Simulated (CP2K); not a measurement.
**CH4FNOSi (SMILES N[Si]1(F)CO1): GFN1-xTB**

What is the vertical electron affinity of CH4FNOSi at GFN1-xTB? 

The results are computed with CP2K 2026.2.

3 further runs of the same task are left out: 3 set aside as unsound or not needed.

## Step 1: The structure to begin with

The species is CH4FNOSi (9 atoms), meant as a singlet with charge 0. As SMILES, `N[Si]1(F)CO1`. Geometry: relaxed at GFN2-xTB. This is one conformer, not always the lowest.

Bond lengths: N1–Si2 1.699 Å, Si2–F3 1.601 Å, Si2–C4 1.836 Å, Si2–O5 1.626 Å, C4–O5 1.507 Å, N1–H6 1.005 Å, N1–H7 1.005 Å, C4–H8 1.081 Å, C4–H9 1.081 Å. Some angles: N1–Si2–F3 106.9°, N1–Si2–C4 131.4°, N1–Si2–O5 120.3°, F3–Si2–C4 118.3°, F3–Si2–O5 118.3°, C4–Si2–O5 51.2°, Si2–C4–O5 57.2°, Si2–O5–C4 71.6°, Si2–N1–H6 120.1°, Si2–N1–H7 119.8°.

## Step 2: The energy at GFN1-xTB

The input, qs.inp:

```
&GLOBAL
 PROJECT_NAME qs
 RUN_TYPE ENERGY
 PRINT_LEVEL MEDIUM
&END GLOBAL

&FORCE_EVAL
 METHOD QS
 &DFT
  CHARGE 0
  MULTIPLICITY 1
  &QS
   METHOD XTB
   EPS_DEFAULT 1.0E-10
   &XTB
    GFN_TYPE 1
    CHECK_ATOMIC_CHARGES F
   &END XTB
  &END QS
  &POISSON
   PERIODIC NONE
   POISSON_SOLVER ANALYTIC
  &END POISSON
  &SCF
   SCF_GUESS ATOMIC
   EPS_SCF 1.0E-06
   MAX_SCF 40
   &OT ON
    MINIMIZER DIIS
    PRECONDITIONER FULL_SINGLE_INVERSE
   &END OT
   &OUTER_SCF
    EPS_SCF 1.0E-06
    MAX_SCF 8
   &END OUTER_SCF
  &END SCF
  &PRINT
   &MOMENTS
    PERIODIC F
    REFERENCE COM
    MAX_MOMENT 1
   &END MOMENTS
   &MO_CUBES
    NLUMO 3
    NHOMO -1
    WRITE_CUBE F
   &END MO_CUBES
   &HIRSHFELD OFF
   &END HIRSHFELD
  &END PRINT
 &END DFT
 &SUBSYS
  &CELL
   ABC [angstrom] 18.9 19.6 18.8
   PERIODIC NONE
  &END CELL
  &COORD
   N      0.684620     1.167720    -1.079360
   Si     0.273340    -0.296120    -0.320510
   F      1.366820    -1.376380    -0.768160
   C     -0.736120    -0.648300     1.171830
   O     -1.281190    -0.763670    -0.228390
   H      0.051300     1.947140    -1.046920
   H      1.645730     1.460050    -1.111650
   H     -0.741990    -1.610610     1.663490
   H     -1.262510     0.120180     1.719670
  &END COORD
  &TOPOLOGY
   &CENTER_COORDINATES
   &END CENTER_COORDINATES
  &END TOPOLOGY
 &END SUBSYS
&END FORCE_EVAL
```

Launch:

```console
$ OMP_NUM_THREADS=1 cp2k.psmp -i qs.inp > qs.out 2>&1
```

Standard output, shortened:

```text
CP2K| version string:                                       CP2K version 2026.2
[...]
 GLOBAL| Method name                                                        CP2K
[...]
 GLOBAL| Run type                                                         ENERGY
[...]
                             - Atoms:                                          9
[...]
                             - Spherical basis functions:                     33
[...]
 Number of electrons:                                                         30
[...]
     1 OT DIIS     0.80E-01    0.0     0.18873568       -19.0022849494 -1.90E+01
[...]
    12 OT DIIS     0.80E-01    0.0     0.00000086       -19.2731568756 -2.04E-10
  *** SCF run converged in    12 steps ***
[...]
 TB_DIPOLE| Moment [Debye]          1.65850561       2.94466220       1.48093317
 TB_DIPOLE| Derivative [a.u.]       0.00000000       0.00000000       0.00000000
[...]
 ENERGY| Total FORCE_EVAL ( QS ) energy [hartree]            -19.273156875626114
[...]
```

Wall time 0.78 s (1 thread of Arm Neoverse V1, shared host).

## Step 3: The doublet anion at the same level

The input, job.inp:

```
&global
    project job
    run_type ENERGY
    print_level MEDIUM
&end

&force_eval
    method QS
    &dft
        charge -1
        multiplicity 2
        lsd T
        &qs
            method XTB
            eps_default 1.0E-10
            &xtb
                gfn_type 1
                check_atomic_charges F
            &end
        &end
        ! no periodic images
        &poisson
            periodic NONE
            poisson_solver ANALYTIC
        &end
        ! SCF settings
        &scf
            scf_guess ATOMIC
            eps_scf 1.0E-06
            max_scf 30
            &ot
                minimizer DIIS
                preconditioner FULL_ALL
            &end
            &outer_scf
                eps_scf 1.0E-06
                max_scf 5
            &end
        &end
        &print
            &moments
                periodic F
                reference COM
                max_moment 1
            &end
            &mo_cubes
                nlumo 3
                nhomo -1
                write_cube F
            &end
            &hirshfeld OFF
            &end
        &end
    &end
    ! structure
    &subsys
        &cell
            abc 18.9 19.6 18.8
            periodic NONE
        &end
        &coord
            N      0.684620     1.167720    -1.079360
            Si     0.273340    -0.296120    -0.320510
            F      1.366820    -1.376380    -0.768160
            C     -0.736120    -0.648300     1.171830
            O     -1.281190    -0.763670    -0.228390
            H      0.051300     1.947140    -1.046920
            H      1.645730     1.460050    -1.111650
            H     -0.741990    -1.610610     1.663490
            H     -1.262510     0.120180     1.719670
        &end
        &topology
            &center_coordinates
            &end
        &end
    &end
&end
```

Launch:

```console
$ OMP_NUM_THREADS=1 cp2k.psmp -i job.inp > job.out 2>&1
```

Standard output, shortened:

```text
CP2K| version string:                                       CP2K version 2026.2
[...]
 GLOBAL| Method name                                                        CP2K
[...]
 GLOBAL| Run type                                                         ENERGY
[...]
                             - Atoms:                                          9
[...]
                             - Spherical basis functions:                     33
[...]
 Number of electrons:                                                         16
[...]
     1 OT DIIS     0.15E+00    0.0     0.05119220       -19.1642604506 -1.92E+01
[...]
    13 OT DIIS     0.15E+00    0.0     0.00000088       -19.3575507975 -6.19E-10
  *** SCF run converged in    13 steps ***
[...]
 TB_DIPOLE| Moment [Debye]          1.63031308       0.63309915       0.56998922
 TB_DIPOLE| Derivative [a.u.]       0.00000000       0.00000000       0.00000000
[...]
 ENERGY| Total FORCE_EVAL ( QS ) energy [hartree]            -19.357550797536909
[...]
```

It took 0.56 s on 1 thread of Arm Neoverse V1, shared host.

## Step 4: Outcome

Level: GFN1-xTB.

| quantity | value |
| --- | --- |
| singlet CH4FNOSi: total energy | -19.27316 Eh |
| singlet CH4FNOSi: dipole moment (from atomic charges alone) | 3.69 D |
| singlet CH4FNOSi: HOMO energy | -10.99 eV |
| singlet CH4FNOSi: dispersion energy | -6.40 kJ/mol |
| doublet anion: total energy | -19.35755 Eh |
| doublet anion: HOMO energy (highest over α and β) | 0.98 eV |
| doublet anion: dispersion energy | -6.40 kJ/mol |
| vertical electron affinity (to the doublet anion) | 2.296 eV |

A minimal valence basis can't be trusted even for the sign of an electron affinity. xTB total energies overstate such differences by several eV unless an empirical shift is taken off; none is applied here. The dipole (singlet CH4FNOSi) comes from point charges on the atoms alone, without atomic dipoles, so it is partial. The HOMO (doublet anion) lies at positive energy, 0.98 eV: the electron is unbound at this level or held by a compact basis; values depend on the basis.
